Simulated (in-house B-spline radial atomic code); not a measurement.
# Excited states and polarisability of Pa⁶³⁺ by several methods

Aim: excitation energies, oscillator strengths, polarisability and C6 of Pa⁶³⁺ by linear response on several mean fields, with the cost of each.

The numbers are computed with in-house B-spline radial atomic code version 1 (linear response of a closed shell, each method with its own adiabatic kernel; spin-free one-electron X2C, finite nucleus; B-spline basis; no spin-orbit coupling, no double excitations; only terms of natural parity, (−1)^L, with L up to 3 are computed), except any that are marked as measured or tabulated.

## 1. Starting point

| Item | Value |
| --- | --- |
| element | protactinium (Z = 91) |
| charge | +63 |
| configuration | [Ar] 3d10 |
| runs | TDHF; PBE; B97-1; PBE0; OLYP; BLYP |

The outer shells:

Pa⁶³⁺
```
[Ar] core
3d [↑↓][↑↓][↑↓][↑↓][↑↓]
```

Rows of excitations, here in order of energy, give L, multiplicity, 0 for full response or 1 for Tamm-Dancoff, hole, particle, weight of that channel, energy (hartree) and multipole strength; threshold is minus the highest occupied level of the method. polarisability lists the dipole (1), quadrupole (2) and octupole (3) values; f_sum adds the dipole strengths of the shells that respond, at most the outer three principal shells; real and imaginary give α at real and imaginary frequencies.

## 2. TDHF

Settings of the run:

```ini
Z = 91
electrons = 28.0
configuration = [Ar] 3d10
hamiltonian = x2c
method = hf
box_radius = 2.19
rms_radius = 5.699522479557397
intervals = 62
```

The run is started by

```bash
python run_td.py task.json out
```

One command runs all members of the session, one after another, from task.json.

The program writes no log. Results of the run, from its result record (rounded, main fields):

```text
status: converged
c6 [hartree bohr^6]: 6.138638e-05
f_sum: 26.2411
imaginary [hartree, bohr^3]:
  u: [0.0, 15.4, 35.8, 61.4, 102.0, 154.0, 230.0, 358.0, 512.0, 768.0, 1280.0, 2560.0]
  alpha: [0.000727686, 0.000719789, 0.000687166, 0.000621213, 0.000498096, 0.000361565, 0.000231161, 0.000123989, 6.99295e-05, 3.48617e-05, 1.38396e-05, 3.7333e-06]
real [hartree, bohr^3]: {"omega": [11.3, 28.2, 45.1, 62.0, 78.9, 90.2, 101.0], "alpha": [0.000732019, 0.000755649, 0.000804397, 0.000890104, 0.00104172, 0.00121794, 0.00152866]}
excitations:
  - [2, 3, 0, "3d", "4s", 1.0, 99.1336, 0.0]
  - [2, 3, 1, "3d", "4s", 1.0, 99.1351, 0.0]
  - [2, 1, 0, "3d", "4s", 1.0, 99.2979, 0.019641]
  - [2, 1, 1, "3d", "4s", 1.0, 99.2988, 0.019621]
  - [1, 3, 0, "3d", "4p", 0.998, 112.215, 0.0]
  - [1, 3, 1, "3d", "4p", 0.998, 112.217, 0.0]
  - [3, 3, 0, "3d", "4p", 1.0, 112.408, 0.0]
  - [3, 3, 1, "3d", "4p", 1.0, 112.41, 0.0]
  - [3, 1, 0, "3d", "4p", 1.0, 112.553, 0.0020009]
  - [3, 1, 1, "3d", "4p", 1.0, 112.554, 0.0019964]
  - [1, 1, 0, "3d", "4p", 0.999, 112.717, 0.4526]
  - [1, 1, 1, "3d", "4p", 0.999, 112.722, 0.44876]
  - [0, 3, 0, "3d", "4d", 0.997, 124.198, 0.0]
  - [0, 3, 1, "3d", "4d", 0.997, 124.202, 0.0]
  - [2, 3, 0, "3d", "4d", 0.999, 124.816, 0.0]
  - [2, 3, 1, "3d", "4d", 0.999, 124.818, 0.0]
  - [2, 1, 0, "3d", "4d", 1.0, 125.119, 0.0412]
  - [2, 1, 1, "3d", "4d", 1.0, 125.12, 0.041226]
  - [0, 1, 0, "3d", "4d", 0.991, 127.779, 0.0]
  - [0, 1, 1, "3d", "4d", 0.992, 127.881, 0.0]
  - "... 76 more rows left out ..."
polarisability [au]: {"1": 0.0007276861, "2": 2.386632e-05, "3": 1.125136e-06}
threshold [hartree]: 266.9169
highest [hartree]: ["3d", -266.9169]
lowest_empty [hartree]: -163.8889
responding_from_n: 1
orbital_gaps [hartree]: {"3d-4s": 103.028, "3d-4p": 116.2782, "3d-4d": 128.6961, "3d-4f": 138.0872}
```

It took 1.4 s on 1 thread of Arm Neoverse N1, shared host; peak memory 0.13 GiB.

The first dipole-allowed state is 3d→4p ¹P, 3067.2 eV (f = 0.453). Without spin-orbit coupling the levels of so heavy an atom are a model. α = 0.0007277 bohr³.

The states in eV; those that feel the box are left out:

| state | weight | full (eV) | Tamm-Dancoff (eV) | f |
| --- | --- | --- | --- | --- |
| 3d→4s ³D | 1.00 | 2697.6 | 2697.6 | - |
| 3d→4s ¹D | 1.00 | 2702.0 | 2702.1 | - |
| 3d→4p ³P | 1.00 | 3053.5 | 3053.6 | - |
| 3d→4p ³F | 1.00 | 3058.8 | 3058.8 | - |
| 3d→4p ¹F | 1.00 | 3062.7 | 3062.7 | - |
| 3d→4p ¹P | 1.00 | 3067.2 | 3067.3 | 0.453 |
| 3d→4d ³S | 1.00 | 3379.6 | 3379.7 | - |
| 3d→4d ³D | 1.00 | 3396.4 | 3396.5 | - |
| 3d→4d ¹D | 1.00 | 3404.7 | 3404.7 | - |
| 3d→4d ¹S | 0.99 | 3477.0 | 3479.8 | - |
| 3p→4s ³P | 1.00 | 3578.4 | 3578.5 | - |
| 3p→4s ¹P | 1.00 | 3585.4 | 3585.4 | 0.610 |
| 3d→4f ³P | 1.00 | 3632.9 | 3632.9 | - |
| 3d→4f ³F | 1.00 | 3647.2 | 3647.2 | - |

## 3. PBE

The settings differ from step 2 so:

```diff
@@ -4,3 +4,3 @@
 hamiltonian = x2c
-method = hf
+method = pbe,pbe
 box_radius = 2.19
```

Main fields:

```text
status: converged
c6 [hartree bohr^6]: 6.1844e-05
f_sum: 26.2412
excitations:
  - [2, 3, 0, "3d", "4s", 1.0, 97.7282, 0.0]
  - [2, 3, 1, "3d", "4s", 1.0, 97.7287, 0.0]
  - [2, 1, 0, "3d", "4s", 1.0, 97.8812, 0.018407]
  - [2, 1, 1, "3d", "4s", 1.0, 97.8817, 0.018398]
  - [1, 3, 0, "3d", "4p", 1.0, 110.933, 0.0]
  - [1, 3, 1, "3d", "4p", 1.0, 110.934, 0.0]
  - [3, 3, 0, "3d", "4p", 1.0, 110.973, 0.0]
  - [3, 3, 1, "3d", "4p", 1.0, 110.973, 0.0]
  - [3, 1, 0, "3d", "4p", 1.0, 111.112, 0.0019054]
  - [3, 1, 1, "3d", "4p", 1.0, 111.112, 0.001902]
  - [1, 1, 0, "3d", "4p", 0.999, 111.396, 0.40311]
  - [1, 1, 1, "3d", "4p", 0.999, 111.402, 0.39904]
  - "... 84 more rows left out ..."
polarisability [au]: {"1": 0.0007318035, "2": 2.411562e-05, "3": 1.142121e-06}
threshold [hartree]: 263.5014
highest [hartree]: ["3d", -263.5014]
lowest_empty [hartree]: -165.6848
orbital_gaps [hartree]: {"3d-4s": 97.81658, "3d-4p": 111.0881, "3d-4d": 123.4458, "3d-4f": 132.7806}
```

It took 1.2 s on 1 thread of Arm Neoverse N1, shared host; peak memory 0.14 GiB.

Lowest ¹P state: 3d→4p ¹P at 3031.2 eV, oscillator strength 0.403. Without spin-orbit coupling the levels of so heavy an atom are a model. α = 0.0007318 bohr³.

## 4. B97-1

The settings differ from step 3 so:

```diff
@@ -4,3 +4,3 @@
 hamiltonian = x2c
-method = pbe,pbe
+method = b97_1
 box_radius = 2.19
```

Main fields:

```text
status: converged
c6 [hartree bohr^6]: 6.172656e-05
f_sum: 26.2412
excitations:
  - [2, 3, 0, "3d", "4s", 1.0, 98.0935, 0.0]
  - [2, 3, 1, "3d", "4s", 1.0, 98.094, 0.0]
  - [2, 1, 0, "3d", "4s", 1.0, 98.241, 0.018679]
  - [2, 1, 1, "3d", "4s", 1.0, 98.2414, 0.018659]
  - [1, 3, 0, "3d", "4p", 1.0, 111.274, 0.0]
  - [1, 3, 1, "3d", "4p", 1.0, 111.275, 0.0]
  - [3, 3, 0, "3d", "4p", 1.0, 111.336, 0.0]
  - [3, 3, 1, "3d", "4p", 1.0, 111.337, 0.0]
  - [3, 1, 0, "3d", "4p", 1.0, 111.466, 0.0019266]
  - [3, 1, 1, "3d", "4p", 1.0, 111.466, 0.0019222]
  - [1, 1, 0, "3d", "4p", 1.0, 111.732, 0.41413]
  - [1, 1, 1, "3d", "4p", 1.0, 111.737, 0.40995]
  - [0, 3, 0, "3d", "4d", 0.999, 123.348, 0.0]
  - [0, 3, 1, "3d", "4d", 1.0, 123.35, 0.0]
  - [2, 3, 0, "3d", "4d", 1.0, 123.682, 0.0]
  - [2, 3, 1, "3d", "4d", 1.0, 123.682, 0.0]
  - "... 80 more rows left out ..."
polarisability [au]: {"1": 0.000730733, "2": 2.405353e-05, "3": 1.137807e-06}
threshold [hartree]: 264.2505
highest [hartree]: ["3d", -264.2505]
lowest_empty [hartree]: -165.275
orbital_gaps [hartree]: {"3d-4s": 98.97542, "3d-4p": 112.2341, "3d-4d": 124.5951, "3d-4f": 133.9398}
```

Wall time 1.7 s (1 thread of Arm Neoverse N1, shared host); peak memory 0.14 GiB.

Lowest ¹P state: 3d→4p ¹P at 3040.4 eV, oscillator strength 0.414. Without spin-orbit coupling the levels of so heavy an atom are a model. α = 0.0007307 bohr³.

## 5. PBE0

The settings differ from step 4 so:

```diff
@@ -4,3 +4,3 @@
 hamiltonian = x2c
-method = b97_1
+method = pbe0
 box_radius = 2.19
```

Main fields:

```text
status: converged
c6 [hartree bohr^6]: 6.172531e-05
f_sum: 26.2412
excitations:
  - [2, 3, 0, "3d", "4s", 1.0, 98.0965, 0.0]
  - [2, 3, 1, "3d", "4s", 1.0, 98.0971, 0.0]
  - [2, 1, 0, "3d", "4s", 1.0, 98.2516, 0.018715]
  - [2, 1, 1, "3d", "4s", 1.0, 98.2521, 0.018702]
  - [1, 3, 0, "3d", "4p", 1.0, 111.275, 0.0]
  - [1, 3, 1, "3d", "4p", 1.0, 111.276, 0.0]
  - [3, 3, 0, "3d", "4p", 1.0, 111.349, 0.0]
  - [3, 3, 1, "3d", "4p", 1.0, 111.35, 0.0]
  - [3, 1, 0, "3d", "4p", 1.0, 111.489, 0.0019295]
  - [3, 1, 1, "3d", "4p", 1.0, 111.489, 0.0019257]
  - [1, 1, 0, "3d", "4p", 1.0, 111.747, 0.41584]
  - [1, 1, 1, "3d", "4p", 1.0, 111.752, 0.41179]
  - [0, 3, 0, "3d", "4d", 0.999, 123.338, 0.0]
  - [0, 3, 1, "3d", "4d", 0.999, 123.341, 0.0]
  - [2, 3, 0, "3d", "4d", 1.0, 123.706, 0.0]
  - [2, 3, 1, "3d", "4d", 1.0, 123.707, 0.0]
  - "... 80 more rows left out ..."
polarisability [au]: {"1": 0.0007307327, "2": 2.404948e-05, "3": 1.13756e-06}
threshold [hartree]: 264.3761
highest [hartree]: ["3d", -264.3761]
lowest_empty [hartree]: -165.2396
orbital_gaps [hartree]: {"3d-4s": 99.13652, "3d-4p": 112.4042, "3d-4d": 124.7768, "3d-4f": 134.1197}
```

Wall time 1.7 s (1 thread of Arm Neoverse N1, shared host); peak memory 0.14 GiB.

The first dipole-allowed state is 3d→4p ¹P, 3040.8 eV (f = 0.416). Without spin-orbit coupling the levels of so heavy an atom are a model. α = 0.0007307 bohr³.

## 6. OLYP

The settings differ from step 5 so:

```diff
@@ -4,3 +4,3 @@
 hamiltonian = x2c
-method = pbe0
+method = optx,lyp
 box_radius = 2.19
```

Main fields:

```text
status: converged
c6 [hartree bohr^6]: 6.162472e-05
f_sum: 26.2407
excitations:
  - [2, 3, 0, "3d", "4s", 1.0, 97.754, 0.0]
  - [2, 3, 1, "3d", "4s", 1.0, 97.7546, 0.0]
  - [2, 1, 0, "3d", "4s", 1.0, 97.9429, 0.018133]
  - [2, 1, 1, "3d", "4s", 1.0, 97.9436, 0.01813]
  - [1, 3, 0, "3d", "4p", 1.0, 110.817, 0.0]
  - [1, 3, 1, "3d", "4p", 1.0, 110.819, 0.0]
  - [3, 3, 0, "3d", "4p", 1.0, 110.871, 0.0]
  - [3, 3, 1, "3d", "4p", 1.0, 110.871, 0.0]
  - [3, 1, 0, "3d", "4p", 1.0, 111.069, 0.0018703]
  - [3, 1, 1, "3d", "4p", 1.0, 111.069, 0.0018698]
  - [1, 1, 0, "3d", "4p", 0.999, 111.36, 0.38967]
  - [1, 1, 1, "3d", "4p", 0.999, 111.366, 0.38565]
  - "... 84 more rows left out ..."
polarisability [au]: {"1": 0.0007299164, "2": 2.401553e-05, "3": 1.135754e-06}
threshold [hartree]: 263.8112
highest [hartree]: ["3d", -263.8112]
lowest_empty [hartree]: -165.9583
orbital_gaps [hartree]: {"3d-4s": 97.8529, "3d-4p": 110.9885, "3d-4d": 123.33, "3d-4f": 132.8351}
```

It took 1.2 s on 1 thread of Arm Neoverse N1, shared host; peak memory 0.14 GiB.

The first dipole-allowed state is 3d→4p ¹P, 3030.3 eV (f = 0.390). Without spin-orbit coupling the levels of so heavy an atom are a model. α = 0.0007299 bohr³.

## 7. BLYP

The settings differ from step 6 so:

```diff
@@ -4,3 +4,3 @@
 hamiltonian = x2c
-method = optx,lyp
+method = b88,lyp
 box_radius = 2.19
```

Main fields:

```text
status: converged
c6 [hartree bohr^6]: 6.183448e-05
f_sum: 26.2411
excitations:
  - [2, 3, 0, "3d", "4s", 1.0, 97.535, 0.0]
  - [2, 3, 1, "3d", "4s", 1.0, 97.5355, 0.0]
  - [2, 1, 0, "3d", "4s", 1.0, 97.7246, 0.01822]
  - [2, 1, 1, "3d", "4s", 1.0, 97.7252, 0.018221]
  - [1, 3, 0, "3d", "4p", 1.0, 110.627, 0.0]
  - [1, 3, 1, "3d", "4p", 1.0, 110.628, 0.0]
  - [3, 3, 0, "3d", "4p", 1.0, 110.672, 0.0]
  - [3, 3, 1, "3d", "4p", 1.0, 110.673, 0.0]
  - [3, 1, 0, "3d", "4p", 1.0, 110.871, 0.0018809]
  - [3, 1, 1, "3d", "4p", 1.0, 110.872, 0.00188]
  - [1, 1, 0, "3d", "4p", 0.999, 111.172, 0.39257]
  - [1, 1, 1, "3d", "4p", 0.999, 111.178, 0.38868]
  - "... 84 more rows left out ..."
polarisability [au]: {"1": 0.0007317441, "2": 2.411781e-05, "3": 1.142592e-06}
threshold [hartree]: 263.499
highest [hartree]: ["3d", -263.499]
lowest_empty [hartree]: -165.8571
orbital_gaps [hartree]: {"3d-4s": 97.64186, "3d-4p": 110.8109, "3d-4d": 123.1497, "3d-4f": 132.6265}
```

Wall time 1.2 s (1 thread of Arm Neoverse N1, shared host); peak memory 0.14 GiB.

Lowest ¹P state: 3d→4p ¹P at 3025.1 eV, oscillator strength 0.393. Without spin-orbit coupling the levels of so heavy an atom are a model. α = 0.0007317 bohr³.

## 8. Summary of results

```tsv
run	threshold (eV)	3d→4p ¹P (eV)	3d→4p ³P, Tamm-Dancoff (eV)	α (bohr³)	C6 (hartree bohr⁶)	time
TDHF	7263.2	3067.2	3053.6	0.0007277	6.139e-05	1.4 s
PBE	7170.2	3031.2	3018.7	0.0007318	6.184e-05	1.2 s
B97-1	7190.6	3040.4	3027.9	0.0007307	6.173e-05	1.7 s
PBE0	7194.0	3040.8	3028.0	0.0007307	6.173e-05	1.7 s
OLYP	7178.7	3030.3	3015.5	0.0007299	6.162e-05	1.2 s
BLYP	7170.2	3025.1	3010.3	0.0007317	6.183e-05	1.2 s
```

α runs from 0.000728 (TDHF) to 0.000732 bohr³ (PBE). The semilocal functionals put the threshold at 7170.2 to 7178.7 eV, under Hartree-Fock's 7263.2 eV, through self-interaction. Spin-orbit coupling, absent here, splits and mixes these terms strongly in an ion this highly charged, so they need not match single real levels.
